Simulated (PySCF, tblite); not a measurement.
# C₅H₄F₂N₂: diradical character, part 3 of 4

tblite 0.8.0 and PySCF 2.14.0. Atoms count from 0.

### Step 11. Diradical character (C₅H₄F₂N₂ (triplet)): CASSCF and SC-NEVPT2/def2-SVP (2,2), geometry of multiplicity 1

Job settings and geometry (Å):

```
{"job": {"kind": "cas", "basis": "def2-SVP", "active": "natural", "max": 4, "xc": "B3LYP"}, "charge": 0, "high_spin_multiplicity": 3}
F      2.340450     0.142701     1.240185
C      1.803937    -0.320513     0.091885
F      2.448005     0.282731    -0.929326
C      0.340482     0.011043     0.036285
C     -0.632748    -0.944476    -0.187108
C     -1.956573    -0.499206    -0.232373
N     -2.302880     0.772078    -0.072874
N     -1.376472     1.683807     0.141643
C     -0.099570     1.331595     0.196256
H      1.987201    -1.407766     0.029563
H     -0.386523    -2.000864    -0.323859
H     -2.784094    -1.193661    -0.405394
H      0.610208     2.143705     0.379762
```

Method: CASSCF and SC-NEVPT2/def2-SVP spin states, gas phase.

Output:

```text
start orbitals: natural orbitals of the high-spin B3LYP determinant (converged)
active space: 2 electrons in 2 orbitals, 32 closed; orbitals optimised for multiplicities 3 1
macro   0  E = -498.8779274595  dE =  0.000e+00  |g| = 1.056e+00
macro   1  E = -498.9259107650  dE = -4.798e-02  |g| = 2.907e-01
macro   2  E = -498.9318422592  dE = -5.931e-03  |g| = 1.512e-01
macro   3  E = -498.9330890495  dE = -1.247e-03  |g| = 3.530e-02
macro   4  E = -498.9332921866  dE = -2.031e-04  |g| = 1.631e-02
macro   5  E = -498.9334105669  dE = -1.184e-04  |g| = 1.569e-02
macro   6  E = -498.9334996036  dE = -8.904e-05  |g| = 1.123e-02
macro   7  E = -498.9337653668  dE = -2.658e-04  |g| = 2.287e-02
macro   8  E = -498.9339347096  dE = -1.693e-04  |g| = 5.624e-02
macro   9  E = -498.9343245237  dE = -3.898e-04  |g| = 3.551e-02
macro  10  E = -498.9346820671  dE = -3.575e-04  |g| = 2.160e-02
macro  11  E = -498.9349290369  dE = -2.470e-04  |g| = 8.410e-03
macro  12  E = -498.9349565104  dE = -2.747e-05  |g| = 6.729e-03
macro  13  E = -498.9349673073  dE = -1.080e-05  |g| = 2.377e-03
macro  14  E = -498.9349700424  dE = -2.735e-06  |g| = 1.623e-03
macro  15  E = -498.9349703113  dE = -2.690e-07  |g| = 1.103e-03
macro  16  E = -498.9349704461  dE = -1.348e-07  |g| = 2.379e-04
macro  17  E = -498.9349704743  dE = -2.816e-08  |g| = 1.543e-04
CASSCF converged, mean energy = -498.9349704743
2S+1 = 3  root 0  E(CAS) = -498.87270678  E(NEVPT2) = -500.21124571  occupations 1.000 1.000
2S+1 = 1  root 0  E(CAS) = -498.99723417  E(NEVPT2) = -500.33120124  occupations 1.993 0.007
2S+1 = 1  root 1  E(CAS) = -498.81909573  E(NEVPT2) = -500.17670533  occupations 1.001 0.999
2S+1 = 1  root 2  E(CAS) = -498.55823918  E(NEVPT2) = -499.99361804  occupations 1.993 0.007
D(spin-spin) = 0.5967 cm-1, E/D = 0.104
D(spin-orbit) = -0.0128 cm-1, D(total) = 0.5840 cm-1, E/D = 0.106
```

Wall time 36 s (1 thread of Arm Neoverse N1, shared host); peak memory 0.61 GiB.

Key values:

```tsv
quantity	value
low less high spin (NEVPT2)	-75.3 kcal/mol
diradical index y0	0.01
zero-field D	0.584 cm⁻¹
```

### Step 12. Diradical character (C₅H₄F₂N₂ (triplet)): r2SCAN/def2-SVP, other SCF options, geometry of multiplicity 1

Settings changed since step 11:

```diff
@@ -1,2 +1,2 @@
-{"job": {"kind": "cas", "basis": "def2-SVP", "active": "natural", "max": 4, "xc": "B3LYP"}, "charge": 0, "high_spin_multiplicity": 3}
+{"job": {"kind": "bs", "xc": "r2SCAN", "basis": "def2-SVP", "rks": true, "grid": 2, "scf": {"conv": 0.01, "max_cycle": 64}}, "charge": 0, "high_spin_multiplicity": 3}
 F      2.340450     0.142701     1.240185
```

Level: r2SCAN/def2-SVP high-spin, broken-symmetry and restricted single points, gas phase.

Output:

```text
high-spin state, multiplicity 3
final grid: 122720 points
cycle   1  E = -501.2467030332  dE =  1.440e+00  |g| = 5.215e-01  |ddm| = 3.092e+00
cycle   2  E = -500.6848979620  dE =  5.618e-01  |g| = 1.175e+00  |ddm| = 1.571e+00
cycle   3  E = -501.2578436541  dE = -5.729e-01  |g| = 3.936e-01  |ddm| = 1.563e+00
cycle   4  E = -501.3479538426  dE = -9.011e-02  |g| = 8.579e-02  |ddm| = 5.811e-01
cycle   5  E = -501.3497697200  dE = -1.816e-03  |g| = 6.074e-02  |ddm| = 1.610e-01
converged SCF energy = -501.3497697200

broken-symmetry state, M_S = 0, start: spins of the second site flipped
final grid: 122720 points
cycle   1  E = -501.3773777720  dE = -4.282e-02  |g| = 3.379e-01  |ddm| = 1.403e+00
cycle   2  E = -500.0112321004  dE =  1.366e+00  |g| = 1.460e+00  |ddm| = 2.339e+00
cycle   3  E = -501.4418200450  dE = -1.431e+00  |g| = 6.666e-02  |ddm| = 2.177e+00
cycle   4  E = -501.4424269666  dE = -6.069e-04  |g| = 6.095e-02  |ddm| = 1.438e-01
converged SCF energy = -501.4424269666

<S^2> high spin = 2.0140, broken symmetry = 0.0004
E(HS) - E(BS) = 20335.92 cm-1
J_noodleman = -20335.92 cm-1
J_unprojected = -10167.96 cm-1
J_yamaguchi = -10099.30 cm-1

restricted closed-shell singlet
final grid: 122720 points
cycle   1  E = -501.3321275342  dE =  9.092e-02  |g| = 6.262e-01  |ddm| = 1.336e+00
cycle   2  E = -500.6634333360  dE =  6.687e-01  |g| = 1.668e+00  |ddm| = 2.436e+00
cycle   3  E = -501.4419017427  dE = -7.785e-01  |g| = 8.733e-02  |ddm| = 1.631e+00
cycle   4  E = -501.4425903164  dE = -6.886e-04  |g| = 7.791e-02  |ddm| = 1.733e-01
converged SCF energy = -501.4425903164
```

Run time: 58 s. Hardware: 1 thread of Arm Neoverse N1, shared host; peak memory 0.61 GiB.

**Diagnosis.** The input is at fault (SCF threshold too loose), so its values are no properties of the molecule.

### Step 13. Diradical character (C5H4F2N2 (triplet)): CASSCF and SC-NEVPT2/def2-SVP (4,4), geometry of multiplicity 3

Job settings and geometry (Å):

```
{"job": {"kind": "cas", "basis": "def2-SVP", "active": "natural", "max": 4}, "charge": 0, "high_spin_multiplicity": 3}
F      2.501335     1.000385     0.240772
C      1.818527    -0.135767    -0.026287
F      2.175219    -0.555439    -1.267852
C      0.349934     0.100102     0.045314
C     -0.590860    -0.943537    -0.323090
C     -1.931585    -0.686093    -0.214870
N     -2.313527     0.533786     0.230874
N     -1.494897     1.439540     0.528796
C     -0.169406     1.310162     0.470999
H      2.164548    -0.913231     0.681844
H     -0.249721    -1.909810    -0.695598
H     -2.717314    -1.399360    -0.466485
H      0.449170     2.160435     0.760229
```

With the program's defaults for keys left out, this is: CASSCF and SC-NEVPT2/def2-SVP spin states, gas phase.

Output:

```text
start orbitals: natural orbitals of the high-spin HF determinant (not converged)
active space: 4 electrons in 4 orbitals, 31 closed; orbitals optimised for multiplicities 3 1
macro   0  E = -498.9445896761  dE =  0.000e+00  |g| = 2.994e-01
macro   1  E = -498.9525293407  dE = -7.940e-03  |g| = 1.540e-01
macro   2  E = -498.9560603729  dE = -3.531e-03  |g| = 7.124e-02
macro   3  E = -498.9595637694  dE = -3.503e-03  |g| = 1.381e-01
macro   4  E = -498.9612000325  dE = -1.636e-03  |g| = 6.654e-02
macro   5  E = -498.9617326110  dE = -5.326e-04  |g| = 1.913e-02
macro   6  E = -498.9618471718  dE = -1.146e-04  |g| = 8.520e-03
macro   7  E = -498.9618852208  dE = -3.805e-05  |g| = 5.047e-03
macro   8  E = -498.9618980442  dE = -1.282e-05  |g| = 4.401e-03
macro   9  E = -498.9619073207  dE = -9.277e-06  |g| = 2.368e-03
macro  10  E = -498.9619124338  dE = -5.113e-06  |g| = 2.403e-03
macro  11  E = -498.9619164413  dE = -4.007e-06  |g| = 1.859e-03
macro  12  E = -498.9619206568  dE = -4.215e-06  |g| = 1.488e-03
macro  13  E = -498.9619239802  dE = -3.323e-06  |g| = 1.250e-03
macro  14  E = -498.9619258188  dE = -1.839e-06  |g| = 1.073e-03
macro  15  E = -498.9619267253  dE = -9.065e-07  |g| = 7.505e-04
macro  16  E = -498.9619273224  dE = -5.970e-07  |g| = 5.905e-04
macro  17  E = -498.9619280435  dE = -7.211e-07  |g| = 7.946e-04
macro  18  E = -498.9619290409  dE = -9.974e-07  |g| = 1.105e-03
macro  19  E = -498.9619300996  dE = -1.059e-06  |g| = 1.089e-03
macro  20  E = -498.9619305163  dE = -4.166e-07  |g| = 5.934e-04
macro  21  E = -498.9619307910  dE = -2.747e-07  |g| = 3.720e-04
macro  22  E = -498.9619308251  dE = -3.418e-08  |g| = 2.540e-04
CASSCF converged, mean energy = -498.9619308251
2S+1 = 3  root 0  E(CAS) = -498.91538528  E(NEVPT2) = -500.23303053  occupations 1.934 1.001 0.995 0.070
2S+1 = 3  root 1  E(CAS) = -498.79419238  E(NEVPT2) = -500.11856367  occupations 1.969 1.009 0.993 0.028
2S+1 = 1  root 0  E(CAS) = -499.00847637  E(NEVPT2) = -500.31728785  occupations 1.988 1.946 0.052 0.015
2S+1 = 1  root 1  E(CAS) = -498.87163676  E(NEVPT2) = -500.20413926  occupations 1.930 1.006 0.994 0.071
2S+1 = 1  root 2  E(CAS) = -498.76364885  E(NEVPT2) = -500.12841010  occupations 1.686 1.020 0.850 0.444
D(spin-spin) = 0.4583 cm-1, E/D = 0.117
D(spin-orbit) = -0.0573 cm-1, D(total) = 0.4012 cm-1, E/D = 0.133
```

It took 57 s on 1 thread of Arm Neoverse N1, shared host; peak memory 0.61 GiB.

Key values:

```tsv
quantity	value
low less high spin (NEVPT2)	-52.9 kcal/mol
diradical index y0	0.05
zero-field D	0.401 cm⁻¹
```

### Step 14. Diradical character (C₅H₄F₂N₂ (triplet)): CASSCF and SC-NEVPT2/def2-SVP (2,2), geometry of multiplicity 3

Settings changed since step 13:

```diff
@@ -1,2 +1,2 @@
-{"job": {"kind": "cas", "basis": "def2-SVP", "active": "natural", "max": 4}, "charge": 0, "high_spin_multiplicity": 3}
+{"job": {"kind": "cas", "basis": "def2-SVP", "active": "magnetic"}, "charge": 0, "high_spin_multiplicity": 3}
 F      2.501335     1.000385     0.240772
```

Level: CASSCF and SC-NEVPT2/def2-SVP spin states, gas phase.

Output:

```text
start orbitals: natural orbitals of the high-spin HF determinant (not converged)
active space: 2 electrons in 2 orbitals, 32 closed; orbitals optimised for multiplicities 3 1
macro   0  E = -498.9273379669  dE =  0.000e+00  |g| = 3.491e-01
macro   1  E = -498.9360808733  dE = -8.743e-03  |g| = 2.245e-01
macro   2  E = -498.9401227369  dE = -4.042e-03  |g| = 3.700e-02
macro   3  E = -498.9404676446  dE = -3.449e-04  |g| = 1.757e-02
macro   4  E = -498.9406095035  dE = -1.419e-04  |g| = 1.603e-02
macro   5  E = -498.9406679108  dE = -5.841e-05  |g| = 8.515e-03
macro   6  E = -498.9407272346  dE = -5.932e-05  |g| = 8.966e-03
macro   7  E = -498.9407845574  dE = -5.732e-05  |g| = 9.122e-03
macro   8  E = -498.9408249954  dE = -4.044e-05  |g| = 8.037e-03
macro   9  E = -498.9408585907  dE = -3.360e-05  |g| = 5.511e-03
macro  10  E = -498.9408753995  dE = -1.681e-05  |g| = 3.250e-03
macro  11  E = -498.9408800772  dE = -4.678e-06  |g| = 1.683e-03
macro  12  E = -498.9408808710  dE = -7.939e-07  |g| = 7.143e-04
macro  13  E = -498.9408809994  dE = -1.283e-07  |g| = 2.847e-04
macro  14  E = -498.9408810166  dE = -1.719e-08  |g| = 1.238e-04
CASSCF converged, mean energy = -498.9408810166
2S+1 = 3  root 0  E(CAS) = -498.89089264  E(NEVPT2) = -500.23512564  occupations 1.000 1.000
2S+1 = 1  root 0  E(CAS) = -498.99086939  E(NEVPT2) = -500.32000123  occupations 1.990 0.010
2S+1 = 1  root 1  E(CAS) = -498.84296369  E(NEVPT2) = -500.20107903  occupations 1.005 0.995
2S+1 = 1  root 2  E(CAS) = -498.64516222  E(NEVPT2) = -500.05860364  occupations 1.990 0.010
D(spin-spin) = 0.4779 cm-1, E/D = 0.119
D(spin-orbit) = -0.0218 cm-1, D(total) = 0.4561 cm-1, E/D = 0.125
```

Run time: 12 s. Hardware: 1 thread of Arm Neoverse N1, shared host; peak memory 0.61 GiB.

Key values:

```tsv
quantity	value
low less high spin (NEVPT2)	-53.3 kcal/mol
diradical index y0	0.01
zero-field D	0.456 cm⁻¹
```

### Step 15. Diradical character (C5H4F2N2 (triplet)): HF/def2-SVP, geometry of multiplicity 3

Settings changed since step 14:

```diff
@@ -1,2 +1,2 @@
-{"job": {"kind": "cas", "basis": "def2-SVP", "active": "magnetic"}, "charge": 0, "high_spin_multiplicity": 3}
+{"job": {"kind": "bs", "xc": "HF", "basis": "def2-SVP", "rks": true, "grid": 1}, "charge": 0, "high_spin_multiplicity": 3}
 F      2.501335     1.000385     0.240772
```

With the program's defaults for keys left out, this is: HF/def2-SVP high-spin, broken-symmetry and restricted single points, gas phase.

Output:

```text
high-spin state, multiplicity 3
final grid: 122720 points
cycle   1  E = -498.6849586018  dE =  2.477e+00  |g| = 6.207e-01  |ddm| = 2.972e+00
cycle   2  E = -498.8640583208  dE = -1.791e-01  |g| = 3.233e-01  |ddm| = 8.315e-01
cycle   3  E = -498.9067973194  dE = -4.274e-02  |g| = 8.476e-02  |ddm| = 3.283e-01
cycle   4  E = -498.9152014354  dE = -8.404e-03  |g| = 3.821e-02  |ddm| = 1.632e-01
cycle   5  E = -498.9175190157  dE = -2.318e-03  |g| = 2.121e-02  |ddm| = 8.196e-02
cycle   6  E = -498.9185284962  dE = -1.009e-03  |g| = 1.117e-02  |ddm| = 5.819e-02
cycle   7  E = -498.9187810828  dE = -2.526e-04  |g| = 4.826e-03  |ddm| = 3.058e-02
cycle   8  E = -498.9188488247  dE = -6.774e-05  |g| = 2.806e-03  |ddm| = 1.438e-02
cycle   9  E = -498.9188745914  dE = -2.577e-05  |g| = 2.112e-03  |ddm| = 7.971e-03
cycle  10  E = -498.9188928555  dE = -1.826e-05  |g| = 1.752e-03  |ddm| = 6.953e-03
[... 15 cycles left out ...]
cycle  26  E = -498.9187075530  dE =  1.645e-05  |g| = 8.711e-04  |ddm| = 1.916e-02
cycle  27  E = -498.9186820889  dE =  2.546e-05  |g| = 1.044e-03  |ddm| = 2.900e-02
cycle  28  E = -498.9186882235  dE = -6.135e-06  |g| = 1.021e-03  |ddm| = 6.914e-03
cycle  29  E = -498.9187038411  dE = -1.562e-05  |g| = 1.138e-03  |ddm| = 1.945e-02
cycle  30  E = -498.9187482415  dE = -4.440e-05  |g| = 9.433e-04  |ddm| = 4.713e-02
cycle  31  E = -498.9187558751  dE = -7.634e-06  |g| = 9.517e-04  |ddm| = 7.854e-03
cycle  32  E = -498.9186327477  dE =  1.231e-04  |g| = 1.762e-03  |ddm| = 1.293e-01
cycle  33  E = -498.9187881472  dE = -1.554e-04  |g| = 1.760e-03  |ddm| = 1.667e-01
cycle  34  E = -498.9188545595  dE = -6.641e-05  |g| = 2.470e-03  |ddm| = 6.021e-02
cycle  35  E = -498.9188111321  dE =  4.343e-05  |g| = 2.542e-03  |ddm| = 3.192e-02
SCF not converged, last energy = -498.9188111321
restart with level shift 0.3
final grid: 122720 points
cycle   1  E = -498.9188175414  dE = -6.409e-06  |g| = 1.504e-03  |ddm| = 3.558e-03
cycle   2  E = -498.9188215558  dE = -4.014e-06  |g| = 1.317e-03  |ddm| = 2.256e-03
cycle   3  E = -498.9188250848  dE = -3.529e-06  |g| = 1.186e-03  |ddm| = 2.059e-03
cycle   4  E = -498.9188316106  dE = -6.526e-06  |g| = 1.040e-03  |ddm| = 3.962e-03
cycle   5  E = -498.9188381143  dE = -6.504e-06  |g| = 9.502e-04  |ddm| = 4.212e-03
cycle   6  E = -498.9188434863  dE = -5.372e-06  |g| = 9.083e-04  |ddm| = 3.664e-03
cycle   7  E = -498.9188503295  dE = -6.843e-06  |g| = 8.917e-04  |ddm| = 4.914e-03
cycle   8  E = -498.9188542948  dE = -3.965e-06  |g| = 8.729e-04  |ddm| = 2.822e-03
cycle   9  E = -498.9188578010  dE = -3.506e-06  |g| = 8.760e-04  |ddm| = 2.503e-03
cycle  10  E = -498.9188590618  dE = -1.261e-06  |g| = 9.113e-04  |ddm| = 9.496e-04
...
cycle  60  E = -498.9186926721  dE =  2.253e-06  |g| = 6.902e-04  |ddm| = 2.559e-03
cycle  61  E = -498.9186947542  dE = -2.082e-06  |g| = 5.407e-04  |ddm| = 2.381e-03
cycle  62  E = -498.9186946964  dE =  5.777e-08  |g| = 5.727e-04  |ddm| = 2.099e-04
cycle  63  E = -498.9186966543  dE = -1.958e-06  |g| = 5.366e-04  |ddm| = 2.275e-03
cycle  64  E = -498.9186966264  dE =  2.785e-08  |g| = 5.680e-04  |ddm| = 2.815e-04
cycle  65  E = -498.9186968144  dE = -1.880e-07  |g| = 5.698e-04  |ddm| = 2.392e-04
cycle  66  E = -498.9186980933  dE = -1.279e-06  |g| = 5.445e-04  |ddm| = 1.478e-03
cycle  67  E = -498.9186942737  dE =  3.820e-06  |g| = 7.673e-04  |ddm| = 4.321e-03
cycle  68  E = -498.9186921205  dE =  2.153e-06  |g| = 7.139e-04  |ddm| = 2.568e-03
cycle  69  E = -498.9186911209  dE =  9.997e-07  |g| = 6.528e-04  |ddm| = 1.276e-03
cycle  70  E = -498.9186918854  dE = -7.645e-07  |g| = 5.669e-04  |ddm| = 8.957e-04
SCF not converged, last energy = -498.9186918854

broken-symmetry state, M_S = 0, start: spins of the second site flipped
final grid: 56632 points
cycle   1  E = -498.8892140187  dE = -1.609e-02  |g| = 5.214e-02  |ddm| = 2.061e-01
cycle   2  E = -498.8928921820  dE = -3.678e-03  |g| = 2.992e-02  |ddm| = 9.170e-02
cycle   3  E = -498.8954152537  dE = -2.523e-03  |g| = 1.812e-02  |ddm| = 9.311e-02
cycle   4  E = -498.8966378537  dE = -1.223e-03  |g| = 1.506e-02  |ddm| = 6.077e-02
cycle   5  E = -498.8979011245  dE = -1.263e-03  |g| = 1.472e-02  |ddm| = 6.937e-02
cycle   6  E = -498.8979567514  dE = -5.563e-05  |g| = 1.482e-02  |ddm| = 3.209e-03
cycle   7  E = -498.8969996702  dE =  9.571e-04  |g| = 1.139e-02  |ddm| = 7.906e-02
cycle   8  E = -498.8970748205  dE = -7.515e-05  |g| = 7.392e-03  |ddm| = 7.983e-02
cycle   9  E = -498.8972971402  dE = -2.223e-04  |g| = 5.811e-03  |ddm| = 4.458e-02
cycle  10  E = -498.8974724316  dE = -1.753e-04  |g| = 5.122e-03  |ddm| = 3.126e-02
[... 15 cycles left out ...]
cycle  26  E = -498.8988791590  dE = -1.896e-06  |g| = 2.684e-04  |ddm| = 5.358e-03
cycle  27  E = -498.8988793355  dE = -1.765e-07  |g| = 2.519e-04  |ddm| = 8.598e-04
cycle  28  E = -498.8988793829  dE = -4.742e-08  |g| = 2.556e-04  |ddm| = 7.629e-04
cycle  29  E = -498.8988793333  dE =  4.953e-08  |g| = 2.594e-04  |ddm| = 4.154e-04
cycle  30  E = -498.8988793824  dE = -4.907e-08  |g| = 2.372e-04  |ddm| = 6.903e-04
cycle  31  E = -498.8988796328  dE = -2.504e-07  |g| = 1.926e-04  |ddm| = 1.931e-03
cycle  32  E = -498.8988798319  dE = -1.991e-07  |g| = 1.333e-04  |ddm| = 2.304e-03
cycle  33  E = -498.8988799455  dE = -1.136e-07  |g| = 8.718e-05  |ddm| = 1.718e-03
cycle  34  E = -498.8988800178  dE = -7.229e-08  |g| = 5.075e-05  |ddm| = 1.319e-03
cycle  35  E = -498.8988800377  dE = -1.996e-08  |g| = 3.739e-05  |ddm| = 4.710e-04
SCF not converged, last energy = -498.8988800377
restart with level shift 0.3
final grid: 56632 points
cycle   1  E = -498.8869560803  dE = -1.383e-02  |g| = 6.254e-02  |ddm| = 1.570e-01
cycle   2  E = -498.8910453881  dE = -4.089e-03  |g| = 3.765e-02  |ddm| = 8.586e-02
cycle   3  E = -498.8937973963  dE = -2.752e-03  |g| = 2.232e-02  |ddm| = 8.157e-02
cycle   4  E = -498.8954760494  dE = -1.679e-03  |g| = 1.501e-02  |ddm| = 6.644e-02
cycle   5  E = -498.8962915344  dE = -8.155e-04  |g| = 1.207e-02  |ddm| = 4.316e-02
cycle   6  E = -498.8970077507  dE = -7.162e-04  |g| = 1.058e-02  |ddm| = 4.506e-02
cycle   7  E = -498.8974854960  dE = -4.777e-04  |g| = 1.053e-02  |ddm| = 3.242e-02
cycle   8  E = -498.8976769708  dE = -1.915e-04  |g| = 1.097e-02  |ddm| = 1.414e-02
cycle   9  E = -498.8977820286  dE = -1.051e-04  |g| = 1.119e-02  |ddm| = 7.273e-03
cycle  10  E = -498.8978325577  dE = -5.053e-05  |g| = 1.140e-02  |ddm| = 3.848e-03
...
cycle  60  E = -498.8965274135  dE =  4.902e-06  |g| = 2.617e-03  |ddm| = 6.243e-03
cycle  61  E = -498.8965455556  dE = -1.814e-05  |g| = 2.472e-03  |ddm| = 9.497e-03
cycle  62  E = -498.8965565835  dE = -1.103e-05  |g| = 2.373e-03  |ddm| = 5.018e-03
cycle  63  E = -498.8965686655  dE = -1.208e-05  |g| = 2.361e-03  |ddm| = 4.252e-03
cycle  64  E = -498.8965473253  dE =  2.134e-05  |g| = 2.526e-03  |ddm| = 5.939e-03
cycle  65  E = -498.8965379438  dE =  9.381e-06  |g| = 2.399e-03  |ddm| = 3.152e-03
cycle  66  E = -498.8965430251  dE = -5.081e-06  |g| = 2.269e-03  |ddm| = 2.466e-03
cycle  67  E = -498.8965394853  dE =  3.540e-06  |g| = 2.290e-03  |ddm| = 2.514e-03
cycle  68  E = -498.8965400221  dE = -5.368e-07  |g| = 2.249e-03  |ddm| = 3.389e-03
cycle  69  E = -498.8965397279  dE =  2.942e-07  |g| = 2.250e-03  |ddm| = 2.514e-03
cycle  70  E = -498.8965401337  dE = -4.058e-07  |g| = 2.252e-03  |ddm| = 1.880e-03
SCF not converged, last energy = -498.8965401337

<S^2> high spin = 2.1328, broken symmetry = 1.1430
E(HS) - E(BS) = -4861.75 cm-1
J_noodleman = 4861.75 cm-1
J_unprojected = 2430.87 cm-1
J_yamaguchi = 4911.67 cm-1

restricted closed-shell singlet
final grid: 56632 points
cycle   1  E = -498.9796332730  dE = -2.050e-02  |g| = 2.315e-01  |ddm| = 6.954e-01
cycle   2  E = -498.9851938198  dE = -5.561e-03  |g| = 1.796e-01  |ddm| = 4.035e-01
cycle   3  E = -498.9930356665  dE = -7.842e-03  |g| = 1.155e-02  |ddm| = 1.764e-01
cycle   4  E = -498.9931658944  dE = -1.302e-04  |g| = 5.633e-03  |ddm| = 3.386e-02
cycle   5  E = -498.9931911323  dE = -2.524e-05  |g| = 2.475e-03  |ddm| = 1.214e-02
cycle   6  E = -498.9932010796  dE = -9.947e-06  |g| = 9.750e-04  |ddm| = 9.264e-03
cycle   7  E = -498.9932023928  dE = -1.313e-06  |g| = 3.887e-04  |ddm| = 3.299e-03
cycle   8  E = -498.9932025579  dE = -1.651e-07  |g| = 1.115e-04  |ddm| = 1.411e-03
cycle   9  E = -498.9932025687  dE = -1.082e-08  |g| = 4.938e-05  |ddm| = 3.313e-04
cycle  10  E = -498.9932025702  dE = -1.501e-09  |g| = 2.196e-05  |ddm| = 9.614e-05
converged SCF energy = -498.9932025702
```

Wall time 45 s (1 thread of Arm Neoverse N1, shared host); peak memory 0.61 GiB.

Diagnosis: the SCF of the high-spin and the broken-symmetry state did not converge, so J is no result here.

[end of part 3 of 4]
